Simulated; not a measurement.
# ZnRe: candidate structures, part 3 of 3

Aim: relax 2 candidate structures of ZnRe by the same steps and rank them by energy.

DFT PBE, scalar-relativistic, plane waves, PAW.

### Step 7. Full relaxation (candidate B)

Input file input.yaml:

```yaml
crystal:
  lattice:
    - [4.3411125463, 0.0, 0.0]
    - [0.0, 2.7928309664, 0.0]
    - [0.0, 0.0, 4.8181690685]
  atoms:
    - { symbol: Zn, position: [0.75, 0.0, 0.6378871906] }
    - { symbol: Zn, position: [0.25, 0.0, 0.3621128094] }
    - { symbol: Re, position: [0.75, 0.5, 0.1316015211] }
    - { symbol: Re, position: [0.25, 0.5, 0.8683984789] }
basis:
  ecutwfc: 420
kpoints:
  mp_grid: { grid: [10, 16, 10] }
hamiltonian:
  xc: pbe
scf:
  occupations: { method: gaussian, width: 0.1 }
output:
  forces: true
  stress: true
  eigenvalues: true
relax:
  adjacent_minimum: "off"
  f_tol: 0.01
  max_steps: 80
  cell: { stress_tol: 0.05 }
```

Launch:

```sh
$ dft run input.yaml --threads 1 --pin off --max-ram 2560MiB --backend cpu --events-out ev --progress --plain --runs-dir out
```

Standard output:

```text
Warning: RAYON_NUM_THREADS=1 ignored (pool sized by the plan → 1); use --threads N
[... 9 set-up lines as earlier in the session ...]
Crystal: 4 atoms, lattice volume = 58.415 Å³
Basis set: ecut = 420 eV, 1147 PW (Γ), exchange–correlation on 60×40×72 points (8 copies of the dense FFT grid, shifted against one another)
Bands: 33, of which v1, the nominal top of the filled ones, is band 27 counted from 1 (26 counted from 0)
[... 2 set-up lines as earlier in the session ...]
k-points: 324 of 1600
[... 8 set-up lines as earlier in the session ...]
SCF iter   1: F=—  HF=-28373.152141 eV  |F-HF|=—  |Δ(HF+E_count)|=         —  Δρ=5.19e-3  dr2=7.47e-3  ethr=1.77e-3  ⟨swp⟩=5.2  Hψ=39727  notcnv=0
preconditioner: auto → Kerker (q_TF=auto, 2.693 Å⁻¹)  [metal: Δε(μ)=0.015 eV  Ē_g=8.219 eV  σ=0.100 eV  W_gap=0.08  n_scr=20 (ndim 8)  ℏωp=29.9 eV  f_vac=0.000  D(μ)=1.66/eV (n_scr^D=10)]
SCF iter   2: F=—  HF=-28373.152714 eV  |F-HF|=—  |Δ(HF+E_count)|=   5.73e-4  Δρ=3.01e-3  dr2=2.94e-3  ethr=1.38e-5  ⟨swp⟩=1.9  Hψ=15329  notcnv=0
SCF iter   3: F=—  HF=-28373.152457 eV  |F-HF|=—  |Δ(HF+E_count)|=   2.57e-4  Δρ=4.46e-4  dr2=1.04e-4  ethr=5.44e-6  ⟨swp⟩=2.8  Hψ=17741  notcnv=0
SCF iter   4: F=—  HF=-28373.152418 eV  |F-HF|=—  |Δ(HF+E_count)|=   3.95e-5  Δρ=2.92e-4  dr2=3.58e-5  ethr=1.92e-7  ⟨swp⟩=2.0  Hψ=16103  notcnv=0
SCF iter   5: F=—  HF=-28373.152390 eV  |F-HF|=—  |Δ(HF+E_count)|=   2.75e-5  Δρ=1.03e-4  dr2=5.62e-6  ethr=6.64e-8  ⟨swp⟩=2.0  Hψ=15311  notcnv=0
SCF iter   6: F=—  HF=-28373.152388 eV  |F-HF|=—  |Δ(HF+E_count)|=   1.92e-6  Δρ=2.47e-5  dr2=4.92e-7  ethr=1.04e-8  ⟨swp⟩=2.0  Hψ=15965  notcnv=0
SCF iter   7: F=-28373.152388 eV  HF=-28373.152388 eV  |F-HF|=1.27e-8  |Δ(HF+E_count)|=   1.69e-7  Δρ=3.72e-6  dr2=1.80e-8  ethr=1.85e-10  ⟨swp⟩=7.2  Hψ=40867  notcnv=0
SCF 1 converged in 7 iterations: F = -28373.152388 eV  dr2 = 1.80e-8
relax step   1: F+E_penalty+E_count = -28373.15238795 eV  Δ(F+E_penalty+E_count) = +0.000e0 eV  max|allowed force component| = 1.657e-1 eV/Å  Δτ_max = 0.0000 Å  P = +0.341 GPa  Ω = 58.415 Å³  (7 SCF iters, dr2 threshold 1.00e-7 eV, accepted)
Crystal: 4 atoms, lattice volume = 58.229 Å³
[... 2 set-up lines as earlier in the session ...]
iter 1 solved again at ethr=6.09e-6 eV; its pass at ethr=3.10e-3 eV (dr2=3.29e-3 eV) is discarded
SCF iter   1: F=—  HF=-28373.164404 eV  |F-HF|=—  |Δ(HF+E_count)|=         —  Δρ=2.08e-3  dr2=2.92e-3  ethr=6.09e-6  ⟨swp⟩=2.2  Hψ=55389  notcnv=0
preconditioner: auto → Kerker (q_TF=auto, 2.694 Å⁻¹)  [metal: Δε(μ)=0.004 eV  Ē_g=8.202 eV  σ=0.100 eV  W_gap=0.02  n_scr=20 (ndim 8)  ℏωp=30.0 eV  f_vac=0.000  D(μ)=1.71/eV (n_scr^D=10)]
SCF iter   2: F=—  HF=-28373.163864 eV  |F-HF|=—  |Δ(HF+E_count)|=   5.40e-4  Δρ=1.29e-3  dr2=1.24e-3  ethr=5.41e-6  ⟨swp⟩=1.0  Hψ=10692  notcnv=0
SCF iter   3: F=—  HF=-28373.163481 eV  |F-HF|=—  |Δ(HF+E_count)|=   3.83e-4  Δρ=1.47e-4  dr2=7.27e-6  ethr=2.30e-6  ⟨swp⟩=2.0  Hψ=13473  notcnv=0
SCF iter   4: F=—  HF=-28373.163460 eV  |F-HF|=—  |Δ(HF+E_count)|=   2.10e-5  Δρ=9.06e-5  dr2=2.97e-6  ethr=1.35e-8  ⟨swp⟩=2.0  Hψ=18961  notcnv=0
iter 5 did not close the SCF: its close was put off for the readings that it lacked (scf_convergence_deferred on its scf_iter line)
SCF iter   5: F=-28373.163458 eV  HF=-28373.163458 eV  |F-HF|=9.78e-8  |Δ(HF+E_count)|=   1.79e-6  Δρ=2.27e-5  dr2=2.44e-7  ethr=5.49e-9  ⟨swp⟩=2.0  Hψ=16234  notcnv=0
SCF iter   6: F=-28373.163458 eV  HF=-28373.163458 eV  |F-HF|=5.14e-9  |Δ(HF+E_count)|=   3.06e-8  Δρ=6.50e-6  dr2=1.93e-8  ethr=4.51e-10  ⟨swp⟩=3.0  Hψ=42225  notcnv=0
the search or the solves at the SCF's close seem to have found levels that the self-consistency loop had missed (the run counts 2). By its estimate they hold under 1e-12 electrons; where the run keeps them, the occupations were computed again with them
SCF 2 converged in 6 iterations: F = -28373.163458 eV  dr2 = 1.93e-8
relax step   2: F+E_penalty+E_count = -28373.16345796 eV  Δ(F+E_penalty+E_count) = -1.107e-2 eV  max|allowed force component| = 9.210e-2 eV/Å  Δτ_max = 0.0074 Å  P = +0.206 GPa  Ω = 58.229 Å³  energy of the carried Pulay correction = +1.793e-4 eV  (6 SCF iters, dr2 threshold 4.00e-7 eV, accepted)
Crystal: 4 atoms, lattice volume = 58.337 Å³
Basis set: ecut = 420 eV, 1155 PW (Γ), exchange–correlation on 60×40×72 points (8 copies of the dense FFT grid, shifted against one another)
iter 1 solved again at ethr=8.14e-7 eV; its pass at ethr=3.10e-3 eV (dr2=4.39e-4 eV) is discarded
SCF iter   1: F=—  HF=-28373.164471 eV  |F-HF|=—  |Δ(HF+E_count)|=         —  Δρ=1.30e-3  dr2=5.40e-4  ethr=8.14e-7  ⟨swp⟩=2.5  Hψ=58193  notcnv=0
preconditioner: auto → Kerker (q_TF=auto, 2.693 Å⁻¹)  [metal: Δε(μ)=0.001 eV  Ē_g=8.189 eV  σ=0.100 eV  W_gap=0.01  n_scr=16 (ndim 8)  ℏωp=30.0 eV  f_vac=0.000  D(μ)=1.77/eV (n_scr^D=10)]
SCF iter   2: F=—  HF=-28373.164370 eV  |F-HF|=—  |Δ(HF+E_count)|=   1.01e-4  Δρ=7.14e-4  dr2=2.05e-4  ethr=8.14e-7  ⟨swp⟩=2.0  Hψ=15636  notcnv=0
SCF iter   3: F=—  HF=-28373.164302 eV  |F-HF|=—  |Δ(HF+E_count)|=   6.82e-5  Δρ=2.73e-4  dr2=2.70e-5  ethr=3.80e-7  ⟨swp⟩=2.0  Hψ=16528  notcnv=0
SCF iter   4: F=—  HF=-28373.164286 eV  |F-HF|=—  |Δ(HF+E_count)|=   1.60e-5  Δρ=8.70e-5  dr2=3.36e-6  ethr=5.01e-8  ⟨swp⟩=2.0  Hψ=16344  notcnv=0
iter 5 did not close the SCF: its close was put off for the readings that it lacked (scf_convergence_deferred on its scf_iter line)
SCF iter   5: F=-28373.164285 eV  HF=-28373.164285 eV  |F-HF|=1.66e-7  |Δ(HF+E_count)|=   5.49e-7  Δρ=1.28e-5  dr2=1.98e-7  ethr=6.21e-9  ⟨swp⟩=2.9  Hψ=18895  notcnv=0
SCF iter   6: F=-28373.164285 eV  HF=-28373.164285 eV  |F-HF|=4.57e-9  |Δ(HF+E_count)|=   2.97e-8  Δρ=3.08e-6  dr2=7.19e-9  ethr=3.68e-10  ⟨swp⟩=3.0  Hψ=42415  notcnv=0
SCF 3 converged in 6 iterations: F = -28373.164285 eV  dr2 = 7.19e-9
relax step   3: F+E_penalty+E_count = -28373.16428513 eV  Δ(F+E_penalty+E_count) = -8.272e-4 eV  max|allowed force component| = 9.171e-2 eV/Å  Δτ_max = 0.0088 Å  P = +0.085 GPa  Ω = 58.337 Å³  energy of the carried Pulay correction = +7.529e-5 eV  (6 SCF iters, dr2 threshold 4.00e-7 eV, accepted)
Crystal: 4 atoms, lattice volume = 58.334 Å³
iter 1 solved again at ethr=1.62e-7 eV; its pass at ethr=3.10e-3 eV (dr2=8.77e-5 eV) is discarded
SCF iter   1: F=—  HF=-28373.164776 eV  |F-HF|=—  |Δ(HF+E_count)|=         —  Δρ=4.72e-4  dr2=8.87e-5  ethr=1.62e-7  ⟨swp⟩=2.9  Hψ=51207  notcnv=0
preconditioner: auto → Kerker (q_TF=auto, 2.693 Å⁻¹)  [metal: Δε(μ)=0.001 eV  Ē_g=8.185 eV  σ=0.100 eV  W_gap=0.01  n_scr=16 (ndim 8)  ℏωp=30.0 eV  f_vac=0.000  D(μ)=1.74/eV (n_scr^D=10)]
SCF iter   2: F=—  HF=-28373.164738 eV  |F-HF|=—  |Δ(HF+E_count)|=   3.82e-5  Δρ=2.67e-4  dr2=3.71e-5  ethr=1.62e-7  ⟨swp⟩=1.0  Hψ=10692  notcnv=0
SCF iter   3: F=—  HF=-28373.164730 eV  |F-HF|=—  |Δ(HF+E_count)|=   7.91e-6  Δρ=5.32e-5  dr2=1.25e-6  ethr=6.87e-8  ⟨swp⟩=2.8  Hψ=18616  notcnv=0
SCF iter   4: F=—  HF=-28373.164729 eV  |F-HF|=—  |Δ(HF+E_count)|=   5.27e-7  Δρ=3.41e-5  dr2=6.03e-7  ethr=2.32e-9  ⟨swp⟩=2.0  Hψ=16503  notcnv=0
iter 5 did not close the SCF: its close was put off for the readings that it lacked (scf_convergence_deferred on its scf_iter line)
SCF iter   5: F=-28373.164729 eV  HF=-28373.164729 eV  |F-HF|=1.73e-7  |Δ(HF+E_count)|=   1.50e-7  Δρ=1.51e-5  dr2=1.40e-7  ethr=1.12e-9  ⟨swp⟩=2.3  Hψ=16759  notcnv=0
SCF iter   6: F=-28373.164729 eV  HF=-28373.164729 eV  |F-HF|=1.13e-8  |Δ(HF+E_count)|=   4.26e-8  Δρ=3.30e-6  dr2=8.13e-9  ethr=2.59e-10  ⟨swp⟩=2.9  Hψ=41925  notcnv=0
SCF 4 converged in 6 iterations: F = -28373.164729 eV  dr2 = 8.13e-9
relax step   4: F+E_penalty+E_count = -28373.16472900 eV  Δ(F+E_penalty+E_count) = -4.439e-4 eV  max|allowed force component| = 1.738e-3 eV/Å  Δτ_max = 0.0039 Å  P = -0.045 GPa  Ω = 58.334 Å³  energy of the carried Pulay correction = +7.832e-5 eV  (6 SCF iters, dr2 threshold 4.00e-7 eV, accepted)
Crystal: 4 atoms, lattice volume = 58.308 Å³
iter 1 solved again at ethr=3.12e-9 eV; its pass at ethr=3.10e-3 eV (dr2=1.69e-6 eV) is discarded
SCF iter   1: F=—  HF=-28373.164785 eV  |F-HF|=—  |Δ(HF+E_count)|=         —  Δρ=5.69e-5  dr2=1.75e-6  ethr=3.12e-9  ⟨swp⟩=3.1  Hψ=54680  notcnv=0
preconditioner: auto → Kerker (q_TF=auto, 2.694 Å⁻¹)  [metal: Δε(μ)=0.001 eV  Ē_g=8.187 eV  σ=0.100 eV  W_gap=0.00  n_scr=16 (ndim 8)  ℏωp=30.0 eV  f_vac=0.000  D(μ)=1.74/eV (n_scr^D=10)]
SCF iter   2: F=—  HF=-28373.164760 eV  |F-HF|=—  |Δ(HF+E_count)|=   2.49e-5  Δρ=3.10e-5  dr2=6.28e-7  ethr=3.12e-9  ⟨swp⟩=2.0  Hψ=16161  notcnv=0
SCF iter   3: F=—  HF=-28373.164760 eV  |F-HF|=—  |Δ(HF+E_count)|=   1.34e-7  Δρ=1.63e-5  dr2=1.32e-7  ethr=1.16e-9  ⟨swp⟩=2.0  Hψ=16748  notcnv=0
iter 4 did not close the SCF: its close was put off for the readings that it lacked (scf_convergence_deferred on its scf_iter line)
SCF iter   4: F=-28373.164760 eV  HF=-28373.164760 eV  |F-HF|=9.97e-10  |Δ(HF+E_count)|=   6.70e-8  Δρ=4.45e-6  dr2=6.30e-9  ethr=2.45e-10  ⟨swp⟩=2.0  Hψ=16492  notcnv=0
iter 5 did not close the SCF: its close was put off for the readings that it lacked (scf_convergence_deferred on its scf_iter line)
SCF iter   5: F=-28373.164760 eV  HF=-28373.164760 eV  |F-HF|=2.62e-10  |Δ(HF+E_count)|=  3.71e-10  Δρ=8.14e-7  dr2=3.57e-10  ethr=1.17e-11  ⟨swp⟩=2.3  Hψ=17338  notcnv=0
SCF iter   6: F=-28373.164760 eV  HF=-28373.164760 eV  |F-HF|=3.64e-12  |Δ(HF+E_count)|=  3.64e-11  Δρ=1.82e-7  dr2=1.43e-11  ethr=1.00e-12  ⟨swp⟩=2.0  Hψ=34174  notcnv=0
SCF 5 converged in 6 iterations: F = -28373.164760 eV  dr2 = 1.43e-11
relax step   5: F+E_penalty+E_count = -28373.16476029 eV  Δ(F+E_penalty+E_count) = -3.129e-5 eV  max|allowed force component| = 8.466e-4 eV/Å  Δτ_max = 0.0004 Å  P = +0.055 GPa  Ω = 58.308 Å³  energy of the carried Pulay correction = +1.038e-4 eV  (6 SCF iters, dr2 threshold 2.01e-8 eV, accepted)
Crystal: 4 atoms, lattice volume = 58.323 Å³
iter 1 solved again at ethr=1.16e-9 eV; its pass at ethr=3.10e-3 eV (dr2=6.27e-7 eV) is discarded
SCF iter   1: F=—  HF=-28373.164773 eV  |F-HF|=—  |Δ(HF+E_count)|=         —  Δρ=3.33e-5  dr2=5.32e-7  ethr=1.16e-9  ⟨swp⟩=2.0  Hψ=48043  notcnv=0
preconditioner: auto → Kerker (q_TF=auto, 2.693 Å⁻¹)  [metal: Δε(μ)=0.004 eV  Ē_g=8.187 eV  σ=0.100 eV  W_gap=0.02  n_scr=16 (ndim 8)  ℏωp=30.0 eV  f_vac=0.000  D(μ)=1.74/eV (n_scr^D=10)]
SCF iter   2: F=—  HF=-28373.164748 eV  |F-HF|=—  |Δ(HF+E_count)|=   2.47e-5  Δρ=1.01e-5  dr2=8.12e-8  ethr=9.85e-10  ⟨swp⟩=2.0  Hψ=14114  notcnv=0
SCF iter   3: F=—  HF=-28373.164748 eV  |F-HF|=—  |Δ(HF+E_count)|=   2.99e-8  Δρ=7.61e-6  dr2=4.16e-8  ethr=1.50e-10  ⟨swp⟩=2.0  Hψ=14426  notcnv=0
iter 4 did not close the SCF: its close was put off for the readings that it lacked (scf_convergence_deferred on its scf_iter line)
SCF iter   4: F=-28373.164748 eV  HF=-28373.164748 eV  |F-HF|=4.58e-10  |Δ(HF+E_count)|=   1.11e-8  Δρ=2.11e-6  dr2=1.35e-9  ethr=7.71e-11  ⟨swp⟩=2.0  Hψ=16357  notcnv=0
iter 5 did not close the SCF: its close was put off for the readings that it lacked (scf_convergence_deferred on its scf_iter line)
SCF iter   5: F=-28373.164748 eV  HF=-28373.164748 eV  |F-HF|=9.09e-11  |Δ(HF+E_count)|=   1.04e-9  Δρ=3.45e-7  dr2=1.12e-10  ethr=2.51e-12  ⟨swp⟩=2.0  Hψ=15658  notcnv=0
SCF iter   6: F=-28373.164748 eV  HF=-28373.164748 eV  |F-HF|=3.64e-12  |Δ(HF+E_count)|=  2.55e-11  Δρ=6.91e-8  dr2=2.93e-12  ethr=1.00e-12  ⟨swp⟩=2.6  Hψ=31963  notcnv=0
SCF 6 converged in 6 iterations: F = -28373.164748 eV  dr2 = 2.93e-12
relax step   6: F+E_penalty+E_count = -28373.16474805 eV  Δ(F+E_penalty+E_count) = +1.224e-5 eV  max|allowed force component| = 2.874e-4 eV/Å  Δτ_max = 0.0001 Å  P = +0.001 GPa  Ω = 58.323 Å³  energy of the carried Pulay correction = +8.884e-5 eV  (6 SCF iters, dr2 threshold 8.38e-9 eV, accepted)
[... 1 set-up line as earlier in the session ...]
iter 1 solved again at ethr=8.82e-8 eV; its pass at ethr=3.10e-3 eV (dr2=4.76e-5 eV) is discarded
SCF iter   1: F=—  HF=-28373.164651 eV  |F-HF|=—  |Δ(HF+E_count)|=         —  Δρ=2.52e-4  dr2=9.54e-7  ethr=8.82e-8  ⟨swp⟩=3.0  Hψ=65883  notcnv=0
SCF iter   2: F=—  HF=-28373.164675 eV  |F-HF|=—  |Δ(HF+E_count)|=   2.37e-5  Δρ=1.28e-4  dr2=2.51e-7  ethr=1.77e-9  ⟨swp⟩=1.1  Hψ=10972  notcnv=0
SCF iter   3: F=—  HF=-28373.164694 eV  |F-HF|=—  |Δ(HF+E_count)|=   1.91e-5  Δρ=2.33e-6  dr2=1.13e-9  ethr=4.64e-10  ⟨swp⟩=1.3  Hψ=12667  notcnv=0
SCF iter   4: F=—  HF=-28373.164694 eV  |F-HF|=—  |Δ(HF+E_count)|=  3.64e-11  Δρ=1.12e-6  dr2=3.30e-10  ethr=2.09e-12  ⟨swp⟩=2.0  Hψ=17649  notcnv=0
iter 5 did not close the SCF: its close was put off for the readings that it lacked (scf_convergence_deferred on its scf_iter line)
SCF iter   5: F=-28373.164694 eV  HF=-28373.164694 eV  |F-HF|=7.28e-12  |Δ(HF+E_count)|=  3.64e-12  Δρ=2.65e-7  dr2=1.34e-11  ethr=1.00e-12  ⟨swp⟩=2.0  Hψ=14369  notcnv=0
SCF iter   6: F=-28373.164694 eV  HF=-28373.164694 eV  |F-HF|=1.46e-11  |Δ(HF+E_count)|=  1.09e-11  Δρ=6.55e-8  dr2=1.15e-12  ethr=1.00e-12  ⟨swp⟩=3.0  Hψ=36652  notcnv=0
SCF 7 converged in 6 iterations: F = -28373.164694 eV  dr2 = 1.15e-12
relax step   7: F+E_penalty+E_count = -28373.16469401 eV  Δ(F+E_penalty+E_count) = +5.403e-5 eV  max|allowed force component| = 3.869e-4 eV/Å  Δτ_max = 0.0000 Å  P = -0.002 GPa  Ω = 58.323 Å³  stress off target by 8.26e-3 GPa  SCF on the basis re-selected at this cell (its energy is not comparable with the rows above)  (6 SCF iters)
basis re-selected at this cell: Δ(F+E_penalty+E_count) = +5.403e-5 eV, ΔP = -0.003 GPa vs the last step (what re-selecting the basis moved, of the pressure what is left beyond the Pulay correction that the steps carried, after the strain that the cell walked since its last selection, with what the two solves' SCF thresholds leave and, on support functions, any second-order correction that the steps lacked; it is no measure of the basis error at this ecutwfc). This SCF's stress stands 8.26e-3 GPa from its target on what of the cell is left free (relax.cell.stress_tol is 5.00e-2 GPa) and its largest allowed force component is 3.87e-4 eV/Å (relax.f_tol is 1.00e-2 eV/Å): within both
SCF converged after 6 iterations
Free energy (F): -28373.164694 eV
Harris-Foulkes:  -28373.164694 eV  (|F-HF|=1.46e-11)
Internal energy: -28373.155998 eV  (E = F + TS)
E sigma→0 (E₀):  -28373.160346 eV
Entropy (-TS):   -0.008696 eV (-2.174 meV/atom)
Fermi energy:    18.065135 eV
--- Per-component energies (eV) ---
  E_band       = -60.102326
  E_kinetic    = 1342.309835
  E_local      = -4577.188295  (includes V_loc(G=0)·N_el)
  E_nonlocal   = 1320.670001
  E_hartree    = 1817.171542
  E_xc         = -1082.693155
  E_vxc        = -712.810061  (∫ρ·V_xc dr)
  E_paw        = -20966.495861  (= ΣΔE_a)
  E_vpaw       = -1067.425972  (= ΣTr[D̂ρ^β])
  E_aug_tail   = -0.000876  (compensation charges beyond the density's cutoff)
  E_ewald      = -6226.929190
  E_smearing   = -0.008696  (= −TS)
  E_closure    = -0.000000  (closes the sum)
  Σ components = -28373.164694   (vs F -28373.164694, Δ=0.00e0)
--- Forces (eV/Å), atoms counted from 1 ---
  atom   1  Zn     0.00000000    -0.00000000    -0.00038692
  atom   2  Zn    -0.00000000     0.00000000     0.00038692
  atom   3  Re     0.00000000    -0.00000000    -0.00004096
  atom   4  Re    -0.00000000     0.00000000     0.00004096
  max |Σ_I F_I| component: 1.36e-20 eV/Å
--- Stress (GPa, compression-positive) ---
        0.001819      -0.000000      -0.000000
       -0.000000      -0.008260      -0.000000
       -0.000000      -0.000000       0.001295
  P = ⅓ Tr σ = -0.0017 GPa (-0.017 kbar)
--- Band table (eV; the first three rows and the last of 324) ---
  k-point 0: bands = ["-62.0327", "-61.9277", "-24.3894", "-24.0171", "-23.7924", "-23.6390", "-23.5085", "-23.4376", "7.5761", "9.9698", "10.0561", "10.3154", "10.3404", "10.7379", "10.7610", "10.8171", "10.8748", "10.9322", "11.0951", "12.4744", "13.6091", "14.4171", "14.7163", "14.8571", "16.8323", "17.3632", "17.8216", "18.7470", "18.8587", "19.3992", "20.6311", "20.7498", "22.5553"]
  k-point 1: bands = ["-62.0327", "-61.9278", "-24.3892", "-24.0168", "-23.7929", "-23.6390", "-23.5085", "-23.4377", "7.6582", "9.9975", "10.0665", "10.3130", "10.3479", "10.7327", "10.7629", "10.8191", "10.8793", "10.9375", "11.0935", "12.3488", "13.5860", "14.3153", "14.7504", "14.8439", "16.4476", "17.8205", "17.8467", "18.5570", "18.8443", "19.3517", "20.6305", "21.1093", "22.2795"]
  k-point 2: bands = ["-62.0327", "-61.9278", "-24.3889", "-24.0161", "-23.7945", "-23.6389", "-23.5086", "-23.4381", "7.9010", "10.0603", "10.1035", "10.3020", "10.3681", "10.7117", "10.7681", "10.8241", "10.8912", "10.9516", "11.0890", "11.9687", "13.5535", "14.1532", "14.7729", "14.8051", "15.9978", "17.8176", "18.2202", "18.5866", "18.8089", "19.2286", "20.6289", "21.1462", "22.6008"]
  k-point 323: bands = ["-61.9406", "-61.9406", "-24.2217", "-24.2217", "-24.1548", "-24.1548", "-23.5235", "-23.5235", "10.0099", "10.0099", "10.2081", "10.2081", "10.4668", "10.4668", "10.5401", "10.5401", "11.2094", "11.2094", "12.7653", "12.7653", "14.7694", "14.7694", "15.6006", "15.6006", "17.0895", "17.0895", "17.7183", "17.7183", "19.5954", "19.5954", "21.6430", "21.6430", "22.8317"]
--- Relaxed structure (6 steps of the walk, 6 accepted, 1 SCFs on fresh bases) ---
  F+E_penalty+E_count = -28373.16469401 eV   max|allowed force component| = 3.869e-4 eV/Å   (the final SCF, on the basis selected at the relaxed cell)
  cell:  # Å, volume = 58.3232 Å³
    - [4.390083486754891, -3.329108519797644e-32, -3.744823341695065e-18]
    - [-2.1382980889735636e-32, 2.745619834042538, 8.872020437132057e-33]
    - [-4.156352040983243e-18, 1.5305936864625536e-32, 4.838690761826503]
  atoms:
    - { symbol: Zn, position: [0.75, 6.8959774778986655e-34, 0.637856383176498] }
    - { symbol: Zn, position: [0.25, -6.8959774778986655e-34, 0.362143616823502] }
    - { symbol: Re, position: [0.75, 0.5, 0.13209918089059972] }
    - { symbol: Re, position: [0.25, 0.5, 0.8679008191094002] }
```

Run time: 3.9 min. Hardware: 1 thread of Arm Neoverse V1, shared host; peak memory 0.7 GiB.

Step by step:

```
step  E - E(step 1) (eV/cell)  largest force component (eV/Å)  pressure (GPa)  volume (Å³)
   1                   0.0000                          0.1657            0.34        58.42
   2                  -0.0111                          0.0921            0.21        58.23
   3                  -0.0119                          0.0917            0.09        58.34
   4                  -0.0123                          0.0017           -0.04        58.33
   5                  -0.0124                          0.0008            0.05        58.31
   6                  -0.0124                          0.0003            0.00        58.32
   7                  -0.0123                          0.0004            0.00        58.32
```

Step 1 is the start. Step 7 repeats the geometry before it on a plane-wave basis chosen anew for that cell, so its energy need not be comparable with the rows above.

|  | before | after | change |
| --- | --- | --- | --- |
| a (Å) | 4.341 | 4.390 | +1.1 % |
| b (Å) | 2.793 | 2.746 | -1.7 % |
| c (Å) | 4.818 | 4.839 | +0.4 % |
| volume (Å³/atom) | 14.60 | 14.58 | -0.2 % |
| shortest distance (Å) | 2.514 | 2.540 | +1.0 % |
| space group (0.01 Å) | Pmma | Pmma | same |

Forces and stress were held to the start's 8 operations: a distortion of lower symmetry was not tested.

### Step 8. A further run, with the input changed

Input file input.yaml:

```yaml
crystal:
  lattice:
    - [4.3900834868, 0.0, 0.0]
    - [0.0, 2.745619834, 0.0]
    - [0.0, 0.0, 4.8386907618]
  atoms:
    - { symbol: Zn, position: [0.75, 0.0, 0.6378563832] }
    - { symbol: Zn, position: [0.25, 0.0, 0.3621436168] }
    - { symbol: Re, position: [0.75, 0.5, 0.1320991809] }
    - { symbol: Re, position: [0.25, 0.5, 0.8679008191] }
basis:
  ecutwfc: "40 Ry/bohr"
kpoints:
  mp_grid: { grid: [10, 16, 10] }
hamiltonian:
  xc: pbe
scf:
  occupations: { method: gaussian, width: 0.1 }
  max_iter: 60
output:
  forces: true
  eigenvalues: true
  stress: true
```

Launch:

```sh
$ dft run input.yaml --threads 1 --pin off --max-ram 2560MiB --backend cpu --events-out ev --progress --plain --runs-dir out
```

Standard output:

```text
Error: YAML parse error: error: line 12 column 12: unknown unit factor `Ry/bohr`
  --> <input>:12:12
   |
10 |     - { symbol: Re, position: [0.25, 0.5, 0.8679008191] }
11 | basis:
12 |   ecutwfc: "40 Ry/bohr"
   |            ^ unknown unit factor `Ry/bohr`
13 | kpoints:
14 |   mp_grid: { grid: [10, 16, 10] }
   |
```

Wall time 0.02 s (1 thread of Arm Neoverse V1, shared host); peak memory 0.02 GiB.

### Step 9. What went wrong

The run ended at the input check. The line that matters: «line 12 column 12: unknown unit factor `Ry/bohr`»

Look at the input: basis.ecutwfc is 40 Ry/bohr. The unit is at fault.

Fix: set basis.ecutwfc to 420.

### Step 10. Ranking

What follows sums up all 3 parts.

Formation energies count from the elements, computed with the same settings in runs not shown here.

```
candidate                             start  space group at the end  atoms  volume (Å³/atom)  energy above the lowest (meV/atom)  gap on the mesh (eV)  formation energy (eV/atom)
        B    AuCd (B19) type (Pmma, No. 51)                    Pmma      4             14.58                                 0.0                  0.00                      +0.263
        A  CuPt (L1_1) type (R-3m, No. 166)                    R-3m      2             14.61                                 3.5                  0.00                      +0.267
```

In words: The lowest is B, in Pmma; A follows 3 meV/atom higher. Other structures, not tried here, may lie lower. The lowest formation energy here, +0.26 eV/atom, is positive, so the elements lie lower than the structures tried; another structure of the compound can lie lower. The runs treat Re without spin-orbit coupling.
